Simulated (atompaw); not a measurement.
# A PAW (atompaw) potential for aluminium, from input to tests

Aim: build the potential from the settings below, then test how well it stands in for the atom: scattering, ghost states and the plane-wave cutoff that it needs.

The numbers are computed with atompaw 4.2.0.5 (PBEsol, scalar-relativistic, spin-unpolarised reference atom).

## Step 1: Settings

Typed settings, in words:

```json
{"element": "aluminium (Al, Z = 13)", "type": "PAW", "frozen core": "[Ne]", "valence charge": "3", "reference configuration": "3s2 3p1", "partial waves": "3s (bound): rc 2.80 bohr; 3s channel at 0.05 Ry: rc 2.80 bohr; 3p (bound): rc 2.80 bohr; 3p channel at 1.4 Ry: rc 2.80 bohr; 3d channel at 0.15 Ry: rc 2.80 bohr; 3d channel at 2.6 Ry: rc 2.80 bohr", "local potential": "ultrasoft scheme with l = 3 at 0 Ry, radius 2.00 bohr", "core correction": "smooth core density matched at 2.30 bohr", "augmentation charge": "besselshape compensation charge, radius 2.20 bohr; PAW radius 2.80 bohr; waves and projectors: custom rrkj vanderbiltortho"}
```

An earlier all-electron run gives the scale for the radii.

All-electron outer shells of the reference configuration (PBEsol, scalar-relativistic, ld1.x):

| shell | level (eV) | outermost node (bohr) | outermost maximum (bohr) |
| --- | --- | --- | --- |
| 2s | -107.85 | 0.16 | 0.50 |
| 2p | -69.54 | – | 0.43 |
| 3s | -7.71 | 0.80 | 2.09 |
| 3p | -2.69 | 0.82 | 2.64 |

## Step 2: The generation run

Contents of Al.input:

```
Al 13
GGA-PBESOL scalarrelativistic loggrid 1500 logderivrange -3 5 201
3 3 0 0 0 0
3 1 1
0 0 0
c
c
v
c
v
2
2.80 2.20 2.00 2.30
y
0.05
n
y
1.4
n
y
0.15
y
2.6
n
custom rrkj vanderbiltortho besselshape
3 0 ultrasoft
2.80
2.80
2.80
2.80
2.80
2.80
PWSCFOUT
UPFDX 0.0125d0 UPFXMIN -7.d0 UPFZMESH 13.d0
END
```

Run with:

```sh
$ atompaw < Al.input > Al.log
```

The output, the file Al (summary file):

```text
 Completed calculations for Al (AE)

 Exchange-correlation type: GGA, Perdew-Burke-Ernzerhof modified (PBEsol)

 Radial integration grid is logarithmic 
 r0 =   6.0512684E-04 h =   7.8666489E-03   n =      1500 rmax =   8.0000000E+01

 Scalar relativistic calculation

 AEatom converged in  31 iterations
   nz     =  13.00
   delta  =       3.939877014621E-17

 All Electron Orbital energies:         
  n  l      occupancy      energy
  1  0      2.0000000E+00 -1.1082375E+02
  2  0      2.0000000E+00 -7.9266217E+00
  3  0      2.0000000E+00 -5.6704575E-01
  2  1      6.0000000E+00 -5.1110552E+00
  3  1      1.0000000E+00 -1.9768052E-01

 Total energy
   Total                    :     -484.39227473549624

 ---
 Completed calculations for Al (SC)

 Exchange-correlation type: GGA, Perdew-Burke-Ernzerhof modified (PBEsol)

 Radial integration grid is logarithmic 
 r0 =   6.0512684E-04 h =   7.8666489E-03   n =      1500 rmax =   8.0000000E+01

 Scalar relativistic calculation

 SCatom converged in   1 iterations
   nz     =  13.00
   delta  =       3.860402125259E-19

 Valence Electron Orbital energies:         
  n  l      occupancy      energy
   3  0      2.0000000E+00 -5.6704575E-01
   3  1      1.0000000E+00 -1.9768052E-01

 Total energy
   Total                    :     -484.39227473549249
   Valence                  :      -38.21433271620010

 PAW parameters: 
       lmax =            2
         rc =    2.8028195688591975     
        irc =         1074
   rc_shape =    2.2134867000190201     
    rc_vloc =    2.0140389085132249     
    rc_core =    2.3023095083796785     
   Vloc: Non norm-conserving form with l= 3;e=   0.0000E+00
   Projector type: RRKJ pseudization + Vanderbilt ortho.
   Bessel compensation charge shape zeroed at   2.2135E+00

 Number of basis functions     6
 No.   n  nodes  l      Energy         Cp coeff         Occ
  1    3    2    0   -0.5670458E+00  0.1122342E+03  0.2000000E+01
  2  999    3    0    0.5000000E-01  0.3139244E+01  0.0000000E+00
  3    3    1    1   -0.1976805E+00  0.1155429E+03  0.1000000E+01
  4  999    2    1    0.1400000E+01  0.7394003E+00  0.0000000E+00
  5  999    0    2    0.1500000E+00 -0.3262962E+02  0.0000000E+00
  6  999    1    2    0.2600000E+01 -0.4755201E+00  0.0000000E+00

 Eigenvalues of overlap operator (in the basis of projectors):
    1        2.53345279E-02
    2        4.24889443E-02
    3        2.77975137E-01
    4        9.54006109E+00
    5        2.88247824E+01
    6        2.95220848E+01

 Orbital leakage outside PAW augmentation regions
   orb  is_core?  %out_of_sphere
   1 0    T          -0.00
   2 0    T           0.00
   3 0    F          34.47
   2 1    T           0.01
   3 1    F          60.98

 Summary of PAW energies
   Total valence energy     :    -38.21433546708710
   Smooth energy            :      3.47221053077017
   One center               :    -41.68654599785727
   Smooth kinetic           :      1.48137600784690
   Vloc energy              :      0.06033340222851
   Smooth exch-corr         :     -1.64149292999987
   One-center xc            :    -34.20674556939771

  Detected negative values for pseudo core + nhat
    which may cause trouble 
  Please try reducing rc_core and or adjusting compensation charge shape
```

Wall time 3.2 s (1 thread, shared host).

Partial waves on a coarse radial grid (AE all-electron, PS pseudo):

```
r (bohr)    3p AE   3p PS
   0.108  -0.0815  0.0035
   0.215  -0.1732  0.0138
   0.323  -0.2129  0.0307
   0.431  -0.2047  0.0536
   0.538  -0.1653  0.0816
   0.646  -0.1075  0.1142
   0.754  -0.0410  0.1503
   0.862   0.0282  0.1888
   0.969   0.0955  0.2284
   1.077   0.1600  0.2686
   1.185   0.2200  0.3081
   1.292   0.2742  0.3458
   1.400   0.3236  0.3815
   1.508   0.3678  0.4144
   1.615   0.4065  0.4437
   1.723   0.4405  0.4698
   1.831   0.4696  0.4921
   1.938   0.4937  0.5106
   2.046   0.5136  0.5259
   2.154   0.5295  0.5378
   2.262   0.5415  0.5468
   2.369   0.5501  0.5530
   2.477   0.5556  0.5570
   2.585   0.5584  0.5588
   2.692   0.5586  0.5587
   2.800   0.5566  0.5566
```

## Step 3: Does it scatter like the atom?

Taken from the files of the generation run. The phase is arctan(r·u′/u) with u = r·R, unwrapped, with energies in Ry. A pole is an energy at which the radial function vanishes at the test radius. The pseudo phase is shifted by a multiple of π to meet the all-electron one at the reference energy. Levels narrower than the energy grid can be missing from the poles. The last column is the largest difference on the grid between −1 and +1 Ry.

| channel | radius (bohr) | reference (Ry) | poles AE | poles PS | window around the reference with phases within 0.05 rad (Ry) | largest difference near zero (rad) |
| --- | --- | --- | --- | --- | --- | --- |
| s | 2.80 | -0.57 | 0.39 | 0.39, 3.79 | below 2.0 | 0.001 |
| p | 2.80 | -0.20 | 1.13 | 1.13 | below 3.1 | 0.000 |
| d | 2.80 | 0.15 | 1.95 | 1.95 | below 3.6 | 0.004 |

Phases (rad) along the scan:

```csv
E (Ry),d AE,d PS,s AE,s PS
-3.00,1.369,1.368,1.325,1.324
-2.52,1.351,1.351,1.289,1.288
-2.04,1.329,1.328,1.231,1.230
-1.56,1.298,1.297,1.116,1.116
-1.08,1.251,1.250,0.772,0.771
-0.60,1.173,1.173,-0.670,-0.670
-0.12,1.010,1.010,-1.379,-1.379
0.36,0.494,0.494,-1.564,-1.564
0.84,-0.829,-0.833,-1.663,-1.664
1.32,-1.354,-1.356,-1.748,-1.752
1.80,-1.533,-1.534,-1.853,-1.873
2.28,-1.640,-1.641,-2.045,-2.174
2.76,-1.742,-1.742,-2.598,-3.644
3.24,-1.896,-1.903,-3.811,-4.480
3.72,-2.329,-2.442,-4.319,-4.690
4.20,-3.771,-4.055,-4.492,-4.836
4.68,-4.366,-4.482,-4.579,-5.073
```

## Step 4: Cutoff and ghost test in a Bessel basis

This step uses the generator's waves and projectors in a separate script. Basis: spherical Bessel functions vanishing at 20 bohr, q² up to the cutoff; potential fixed at the reference.

All-electron valence levels (Ry): 3s -0.5670, 3p -0.1977. The lowest levels of each channel (Ry) by cutoff; the last column sums, over occupied levels, occupation times the distance from the level at 400 Ry. A positive value at high cutoff is not a bound level.

| cutoff (Ry) | s #1 | p #1 | d #1 | f #1 | Σ f·Δε (mRy) |
| --- | --- | --- | --- | --- | --- |
| 6 | -0.5669 | -0.1967 | 0.0480 | 0.1031 | 1.3 |
| 8 | -0.5670 | -0.1975 | 0.0479 | 0.1031 | 0.3 |
| 10 | -0.5671 | -0.1976 | 0.0479 | 0.1031 | 0.1 |
| 12 | -0.5671 | -0.1977 | 0.0479 | 0.1031 | 0.0 |
| 400 | -0.5671 | -0.1977 | 0.0479 | 0.1031 | 0.0 |

The sum stays within 10 mRy from 6 Ry or less and within 1 mRy from 8 Ry. The sum leaves out empty levels, which can need more. Ghost test: no level below the all-electron spectrum of its channel (s, p, d, f tested).

## Step 5: What came out

```
                                                quantity                  value
               cutoffs for 10 and 1 mRy, occupied levels  6 Ry or less and 8 Ry
                                            bound ghosts             none found
largest phase difference near zero energy, channels read              0.004 rad
         lowest eigenvalue of the overlap (Bessel basis)              0.434 (s)
        share of valence orbitals outside the PAW sphere       3s 34 %, 3p 61 %
                                                UPF file            not written
```

In words: The potential is soft on the atom at that tolerance: the looser tolerance needs 6 Ry or less. The slowest occupied level is 3p: taken alone it needs 8 Ry to come within 1 mRy, against 6 Ry or less for 3s. The Bessel-basis test finds no level below the valence levels. Near zero energy the phases of the channels with partial waves agree within 0.004 rad. The pseudo core plus compensation charge is negative at some radii, so no UPF file was written.
